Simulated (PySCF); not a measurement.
# KZn: changing the method

Starting from one script, swap the method and compare what comes out for KZn.

The runs use PySCF 2.14.0; each script names its method and basis.

2 further runs of the same task are left out: 2 that didn't finish.

**1. Where the work starts**

KZn: 2 atoms, charge 0, spin multiplicity 2.

Bond lengths: K1–Zn2 2.821 Å.

**2. The run that the others are compared with**

File input.py:

```python
from pyscf import gto, scf, mp

mol = gto.M(
    atom='K 0 0 0; Zn 0 0 2.821',
    basis='x2c-svpall',
    charge=0,
    spin=1,
    verbose=3,
)
mf = scf.UHF(mol)
mf = mf.sfx2c1e()
mf.kernel()
mp.MP2(mf, frozen=10).kernel()
mf.dip_moment()
print('orbital energies (hartree):', [e[max(0, n-3):n+3].round(4) for e, n in zip(mf.mo_energy, mol.nelec)])
```

The run is started by

```console
> OMP_NUM_THREADS=1 python input.py
```

Log:

```text
WARN: HOMO -0.0370006766177955 >= LUMO -0.0370006766177955

converged SCF energy = -2395.28260433395  <S^2> = 0.76689567  2S+1 = 2.0168249
E(UMP2) = -2395.70873512395  E_corr = -0.426130789995672
E(SCS-UMP2) = -2395.66565476793  E_corr = -0.383050433981185
Dipole moment(X, Y, Z, Debye): -0.00000,  0.00000,  2.38738
orbital energies (hartree): [array([-0.7914, -0.3357, -0.1355,  0.0316,  0.0384,  0.0384]), array([-0.7915, -0.7915, -0.3285,  0.0203,  0.0521,  0.0643])]
```

Run time: 1.9 s. Hardware: 1 thread of Arm Neoverse V1, shared host; peak memory 0.15 GiB.

It gives: E(SCF) = -2395.282604 Eh, E(MP2) − E(SCF) = -0.42613 Eh, ⟨S²⟩ = 0.767, μ = 2.39 D (of the SCF density).

The bond length is a typed value, not an optimised one.

**3. M062x (UKS)**

Variant 1 changes functional: none (Hartree–Fock) → m062x; SCF type: UHF → UKS; step after the SCF: mp2 → analyze.

File input.py:

```python
from pyscf import gto, dft

mol = gto.M(
    atom='K 0 0 0; Zn 0 0 2.821',
    basis='x2c-svpall',
    charge=0,
    spin=1,
    verbose=3,
)
mf = dft.UKS(mol, xc='m062x')
mf = mf.sfx2c1e()
mf.kernel()
mf.analyze()
print('orbital energies (hartree):', [e[max(0, n-3):n+3].round(4) for e, n in zip(mf.mo_energy, mol.nelec)])
```

The run is started by

```console
> OMP_NUM_THREADS=1 python input.py
```

Log:

```text
converged SCF energy = -2397.73760230752  <S^2> = 0.75406728  2S+1 = 2.0040631
**** MO energy ****
                             alpha | beta                alpha | beta
MO #1   energy= -353.559431112961  | -353.559128433893  occ= 1 | 1
MO #2   energy= -131.643602389003  | -131.64271661641   occ= 1 | 1
MO #3   energy= -43.8486406316856  | -43.8482948980984  occ= 1 | 1
MO #4   energy= -38.102309347682   | -38.1019572233719  occ= 1 | 1
MO #5   energy= -38.1021003883516  | -38.1019572233592  occ= 1 | 1
MO #6   energy= -38.1021003883389  | -38.1019197400816  occ= 1 | 1
MO #7   energy= -13.716821758318   | -13.7154686108957  occ= 1 | 1
MO #8   energy= -10.9291532457112  | -10.9286662649245  occ= 1 | 1
MO #9   energy= -10.9291532456853  | -10.9286662648986  occ= 1 | 1
MO #10  energy= -10.9290521879162  | -10.9286446111906  occ= 1 | 1
MO #11  energy= -5.23451509853657  | -5.23369122146627  occ= 1 | 1
MO #12  energy= -3.49107951103975  | -3.49022122721724  occ= 1 | 1
MO #13  energy= -3.49027353914533  | -3.48990962356629  occ= 1 | 1
MO #14  energy= -3.49027353913846  | -3.48990962355946  occ= 1 | 1
MO #15  energy= -1.52336448529934  | -1.5205174731833   occ= 1 | 1
MO #16  energy= -0.838622939268942 | -0.838864920517928 occ= 1 | 1
MO #17  energy= -0.83396741128469  | -0.834221687948719 occ= 1 | 1
MO #18  energy= -0.833967411278667 | -0.834221687942698 occ= 1 | 1
MO #19  energy= -0.62073261341687  | -0.620351749896699 occ= 1 | 1
MO #20  energy= -0.620732613413627 | -0.62034511392431  occ= 1 | 1
MO #21  energy= -0.620689935554019 | -0.620345113921097 occ= 1 | 1
MO #22  energy= -0.620434775312253 | -0.620113795514093 occ= 1 | 1
MO #23  energy= -0.620428647920154 | -0.620107736039919 occ= 1 | 1
MO #24  energy= -0.2832987770879   | -0.276916671777103 occ= 1 | 1
MO #25  energy= -0.122987086067952 | -0.0693777647885279 occ= 1 | 0
MO #26  energy= -0.0120111548052957 | -0.0413480020198101 occ= 0 | 0
MO #27  energy= -0.0120111547832426 | -0.0413480019927221 occ= 0 | 0
MO #28  energy= -0.00445754539939536 | 0.0293175804170289 occ= 0 | 0
MO #29  energy= 0.029282604512229  | 0.0533130469196479 occ= 0 | 0
MO #30  energy= 0.0729968940526932 | 0.0613696878613815 occ= 0 | 0
MO #31  energy= 0.0729968940667425 | 0.0613696878745818 occ= 0 | 0
MO #32  energy= 0.0864775017107782 | 0.0628756185785301 occ= 0 | 0
MO #33  energy= 0.129173570303872  | 0.0628800000511073 occ= 0 | 0
MO #34  energy= 0.129182345947697  | 0.107579033436536  occ= 0 | 0
MO #35  energy= 0.18125878255366   | 0.166440240977937  occ= 0 | 0
MO #36  energy= 0.185852278828809  | 0.18092315157328   occ= 0 | 0
MO #37  energy= 0.185852278831383  | 0.180923151575724  occ= 0 | 0
MO #38  energy= 0.282344681658588  | 0.257998916040984  occ= 0 | 0
MO #39  energy= 0.308096046276211  | 0.304923417719593  occ= 0 | 0
MO #40  energy= 0.308096134331082  | 0.304932992083086  occ= 0 | 0
MO #41  energy= 0.343482536864429  | 0.342855851183487  occ= 0 | 0
MO #42  energy= 0.357220363527779  | 0.34429786097855   occ= 0 | 0
MO #43  energy= 0.357220363537015  | 0.344297860987434  occ= 0 | 0
MO #44  energy= 0.591336236710732  | 0.557649872288756  occ= 0 | 0
MO #45  energy= 0.591348272394981  | 0.557661742654917  occ= 0 | 0
MO #46  energy= 0.592002278414821  | 0.584873819755623  occ= 0 | 0
MO #47  energy= 0.592002278424856  | 0.584873819766645  occ= 0 | 0
MO #48  energy= 0.637855490258515  | 0.614215990041157  occ= 0 | 0
MO #49  energy= 1.65159000177926   | 1.6524732650524    occ= 0 | 0
MO #50  energy= 1.65160969922247   | 1.65249185901575   occ= 0 | 0
MO #51  energy= 1.67409997815744   | 1.67427065845573   occ= 0 | 0
MO #52  energy= 1.67409997817328   | 1.67427065847136   occ= 0 | 0
MO #53  energy= 1.68254605593203   | 1.67919173030315   occ= 0 | 0
MO #54  energy= 6.65537151553868   | 6.65583740070098   occ= 0 | 0
MO #55  energy= 6.65548455502748   | 6.65593456485682   occ= 0 | 0
MO #56  energy= 6.65548455502806   | 6.65593456485743   occ= 0 | 0
MO #57  energy= 6.65564259909446   | 6.65604157654579   occ= 0 | 0
MO #58  energy= 6.65569964348007   | 6.6560995480478    occ= 0 | 0
MO #59  energy= 6.65594714197729   | 6.65622748573044   occ= 0 | 0
MO #60  energy= 6.65594714199243   | 6.65622748574566   occ= 0 | 0

To work with the spin densities directly, `use mulliken_meta_spin()` only printing them here.

 ** Mulliken spin pop alpha/beta on meta-lowdin orthogonal AOs **
 ** Mulliken Spin Density (per atom)  **
spin density of  0 K =      0.82363
spin density of  1 Zn =      0.17637
 ** Mulliken pop alpha/beta on meta-lowdin orthogonal AOs **
 ** Mulliken atomic charges   ( Nelec_alpha | Nelec_beta ) **
charge of  0K =     -0.04785  (     9.93574      9.11211 )
charge of  1Zn =      0.04785  (    15.06426     14.88789 )
Dipole moment(X, Y, Z, Debye): -0.00000,  0.00000,  0.50493
orbital energies (hartree): [array([-0.6204, -0.2833, -0.123 , -0.012 , -0.012 , -0.0045]), array([-0.6201, -0.6201, -0.2769, -0.0694, -0.0413, -0.0413])]
```

Run time: 9.1 s. Hardware: 1 thread of Arm Neoverse V1, shared host; peak memory 0.25 GiB.

This run: E(SCF) = -2397.737602 Eh, ⟨S²⟩ = 0.754, μ = 0.50 D.

**4. Population analysis**

Variant 2 changes step after the SCF: mp2 → analyze.

File input.py:

```python
from pyscf import gto, scf

mol = gto.M(
    atom='K 0 0 0; Zn 0 0 2.821',
    basis='x2c-svpall',
    charge=0,
    spin=1,
    verbose=3,
)
mf = scf.UHF(mol)
mf = mf.sfx2c1e()
mf.kernel()
mf.analyze()
print('orbital energies (hartree):', [e[max(0, n-3):n+3].round(4) for e, n in zip(mf.mo_energy, mol.nelec)])
```

The run is started by

```console
> OMP_NUM_THREADS=1 python input.py
```

Log:

```text
converged SCF energy = -2395.28260433395  <S^2> = 0.76689567  2S+1 = 2.0168249
**** MO energy ****
                             alpha | beta                alpha | beta
MO #1   energy= -357.550293167469  | -357.550199211123  occ= 1 | 1
MO #2   energy= -134.115184477543  | -134.114117483234  occ= 1 | 1
MO #3   energy= -45.3552790184507  | -45.3553089847794  occ= 1 | 1
MO #4   energy= -39.171691027941   | -39.1716724873774  occ= 1 | 1
MO #5   energy= -39.1714681893179  | -39.1715385227242  occ= 1 | 1
MO #6   energy= -39.1714681893054  | -39.1715385227116  occ= 1 | 1
MO #7   energy= -14.5935478386515  | -14.5915870659294  occ= 1 | 1
MO #8   energy= -11.5188613773282  | -11.5182851538162  occ= 1 | 1
MO #9   energy= -11.5188613773022  | -11.5182357556954  occ= 1 | 1
MO #10  energy= -11.5187480272564  | -11.5182357556695  occ= 1 | 1
MO #11  energy= -5.83002990617738  | -5.82996833466063  occ= 1 | 1
MO #12  energy= -3.91008682330175  | -3.90989978032693  occ= 1 | 1
MO #13  energy= -3.90882235583821  | -3.90895154960141  occ= 1 | 1
MO #14  energy= -3.90882235583141  | -3.90895154959464  occ= 1 | 1
MO #15  energy= -1.76133796732953  | -1.75632355087111  occ= 1 | 1
MO #16  energy= -0.956918527900234 | -0.955793832108284 occ= 1 | 1
MO #17  energy= -0.951778384876787 | -0.949488617017147 occ= 1 | 1
MO #18  energy= -0.951778384870697 | -0.949488617011107 occ= 1 | 1
MO #19  energy= -0.791845895286859 | -0.791904235472638 occ= 1 | 1
MO #20  energy= -0.791845895282547 | -0.79190423546855  occ= 1 | 1
MO #21  energy= -0.791787787419532 | -0.791735089108516 occ= 1 | 1
MO #22  energy= -0.791369894155893 | -0.791452780354238 occ= 1 | 1
MO #23  energy= -0.79136989414317  | -0.791452780341522 occ= 1 | 1
MO #24  energy= -0.335697041433514 | -0.328463838510816 occ= 1 | 1
MO #25  energy= -0.135530297173692 | 0.0202526143135042 occ= 1 | 0
MO #26  energy= 0.0316407933888973 | 0.0521082780831348 occ= 0 | 0
MO #27  energy= 0.038386608342694  | 0.0642819001367302 occ= 0 | 0
MO #28  energy= 0.0383866083691072 | 0.0642819001567289 occ= 0 | 0
MO #29  energy= 0.0682752122582455 | 0.107745996856387  occ= 0 | 0
MO #30  energy= 0.144764490154988  | 0.161975511351825  occ= 0 | 0
MO #31  energy= 0.144764490167302  | 0.161975511367714  occ= 0 | 0
MO #32  energy= 0.158469079691916  | 0.168251618789556  occ= 0 | 0
MO #33  energy= 0.217858132870658  | 0.23505768832658   occ= 0 | 0
MO #34  energy= 0.217858132877437  | 0.235057688333752  occ= 0 | 0
MO #35  energy= 0.241512135049373  | 0.260270892720249  occ= 0 | 0
MO #36  energy= 0.281467294121841  | 0.296414619204127  occ= 0 | 0
MO #37  energy= 0.281467294123567  | 0.296414619206415  occ= 0 | 0
MO #38  energy= 0.371695900074792  | 0.375826735644109  occ= 0 | 0
MO #39  energy= 0.403674287831937  | 0.405951057975844  occ= 0 | 0
MO #40  energy= 0.403674287838775  | 0.405951057982907  occ= 0 | 0
MO #41  energy= 0.451170832536571  | 0.461917094338563  occ= 0 | 0
MO #42  energy= 0.457589515314     | 0.46236421415457   occ= 0 | 0
MO #43  energy= 0.45758951532404   | 0.462364214164031  occ= 0 | 0
MO #44  energy= 0.73186413087573   | 0.735786725950928  occ= 0 | 0
MO #45  energy= 0.731864130882305  | 0.735786725957637  occ= 0 | 0
MO #46  energy= 0.737172706175336  | 0.740772615830359  occ= 0 | 0
MO #47  energy= 0.737172706186126  | 0.740772615841244  occ= 0 | 0
MO #48  energy= 0.783609764416192  | 0.787376088475112  occ= 0 | 0
MO #49  energy= 1.89708815926984   | 1.89750747682101   occ= 0 | 0
MO #50  energy= 1.89708815927329   | 1.89750747682447   occ= 0 | 0
MO #51  energy= 1.9170585587257    | 1.91866826925944   occ= 0 | 0
MO #52  energy= 1.91705855874118   | 1.91866826927489   occ= 0 | 0
MO #53  energy= 1.9225667557104    | 1.92421717297162   occ= 0 | 0
MO #54  energy= 7.05589473070632   | 7.05580150994914   occ= 0 | 0
MO #55  energy= 7.05613222585701   | 7.05604181269827   occ= 0 | 0
MO #56  energy= 7.05613222585738   | 7.05604181269867   occ= 0 | 0
MO #57  energy= 7.05640745574514   | 7.05632654441258   occ= 0 | 0
MO #58  energy= 7.05640745575072   | 7.05632654441816   occ= 0 | 0
MO #59  energy= 7.05687121440397   | 7.05681997584822   occ= 0 | 0
MO #60  energy= 7.05687121441893   | 7.05681997586318   occ= 0 | 0

To work with the spin densities directly, `use mulliken_meta_spin()` only printing them here.

 ** Mulliken spin pop alpha/beta on meta-lowdin orthogonal AOs **
 ** Mulliken Spin Density (per atom)  **
spin density of  0 K =      0.87616
spin density of  1 Zn =      0.12384
 ** Mulliken pop alpha/beta on meta-lowdin orthogonal AOs **
 ** Mulliken atomic charges   ( Nelec_alpha | Nelec_beta ) **
charge of  0K =     -0.03734  (     9.95675      9.08059 )
charge of  1Zn =      0.03734  (    15.04325     14.91941 )
Dipole moment(X, Y, Z, Debye): -0.00000,  0.00000,  2.38738
orbital energies (hartree): [array([-0.7914, -0.3357, -0.1355,  0.0316,  0.0384,  0.0384]), array([-0.7915, -0.7915, -0.3285,  0.0203,  0.0521,  0.0643])]
```

Wall time 1.7 s (1 thread of Arm Neoverse V1, shared host).

Outcome: E(SCF) = -2395.282604 Eh (no change), ⟨S²⟩ = 0.767, μ = 2.39 D.

**5. Stability test**

Variant 3 changes step after the SCF: mp2 → stability.

Changes to input.py since step 2:

```diff
@@ -1,2 +1,2 @@
-from pyscf import gto, scf, mp
+from pyscf import gto, scf
 
@@ -12,3 +12,3 @@
 mf.kernel()
-mp.MP2(mf, frozen=10).kernel()
+mf.stability(internal=True, external=True)
 mf.dip_moment()
```

The run is started by

```console
> OMP_NUM_THREADS=1 python input.py
```

Log:

```text
WARN: HOMO -0.0370006766177955 >= LUMO -0.0370006766177955

converged SCF energy = -2395.28260433395  <S^2> = 0.76689567  2S+1 = 2.0168249
<class 'pyscf.x2c.sfx2c1e.sfX2C1eUHF'> wavefunction is stable in the internal stability analysis
<class 'pyscf.x2c.sfx2c1e.sfX2C1eUHF'> wavefunction is stable in the real -> complex stability analysis
<class 'pyscf.x2c.sfx2c1e.sfX2C1eUHF'> wavefunction is stable in the UHF/UKS -> GHF/GKS stability analysis
Dipole moment(X, Y, Z, Debye): -0.00000,  0.00000,  2.38738
orbital energies (hartree): [array([-0.7914, -0.3357, -0.1355,  0.0316,  0.0384,  0.0384]), array([-0.7915, -0.7915, -0.3285,  0.0203,  0.0521,  0.0643])]
```

Run time: 3.6 s. Hardware: 1 thread of Arm Neoverse V1, shared host.

Result: E(SCF) = -2395.282604 Eh (no change), ⟨S²⟩ = 0.767, μ = 2.39 D, internal stable; real -> complex stable; UHF/UKS -> GHF/GKS stable.

**6. MP2**

Variant 4 changes frozen orbitals: 10 → none.

Changes to input.py since step 2:

```diff
@@ -12,3 +12,3 @@
 mf.kernel()
-mp.MP2(mf, frozen=10).kernel()
+mp.MP2(mf).kernel()
 mf.dip_moment()
```

The run is started by

```console
> OMP_NUM_THREADS=1 python input.py
```

Log:

```text
WARN: HOMO -0.0370006766177955 >= LUMO -0.0370006766177955

converged SCF energy = -2395.28260433395  <S^2> = 0.76689567  2S+1 = 2.0168249
E(UMP2) = -2395.71273868402  E_corr = -0.430134350071943
E(SCS-UMP2) = -2395.66908811441  E_corr = -0.386483780455505
Dipole moment(X, Y, Z, Debye): -0.00000,  0.00000,  2.38738
orbital energies (hartree): [array([-0.7914, -0.3357, -0.1355,  0.0316,  0.0384,  0.0384]), array([-0.7915, -0.7915, -0.3285,  0.0203,  0.0521,  0.0643])]
```

It took 2.1 s on 1 thread of Arm Neoverse V1, shared host.

This run: E(SCF) = -2395.282604 Eh (no change), E(MP2) − E(SCF) = -0.43013 Eh, ⟨S²⟩ = 0.767, μ = 2.39 D (of the SCF density).

**7. Side by side**

```tsv
run	E(SCF) (hartree)	from base (eV)	gap, α spin (eV)	SCF dipole (D)	after the SCF
base	-2395.282604	0	4.55	2.39	MP2 correlation -11.596 eV, core frozen
m062x (UKS)	-2397.737602	not comparable	3.02	0.50	n/a
population analysis	-2395.282604	0.0000	4.55	2.39	n/a
stability test	-2395.282604	0.0000	4.55	2.39	stable
MP2	-2395.282604	0.0000	4.55	2.39	MP2 correlation -11.705 eV
```

Wall time on 1 thread of Arm Neoverse V1, shared host, start-up included: base 1.9 s; m062x (UKS) 9.1 s; population analysis 1.7 s; stability test 3.6 s; MP2 2.1 s.

In words: A lower total energy from another functional means nothing by itself. The dearest run is “m062x (UKS)”, at 9.1 s against 1.9 s.
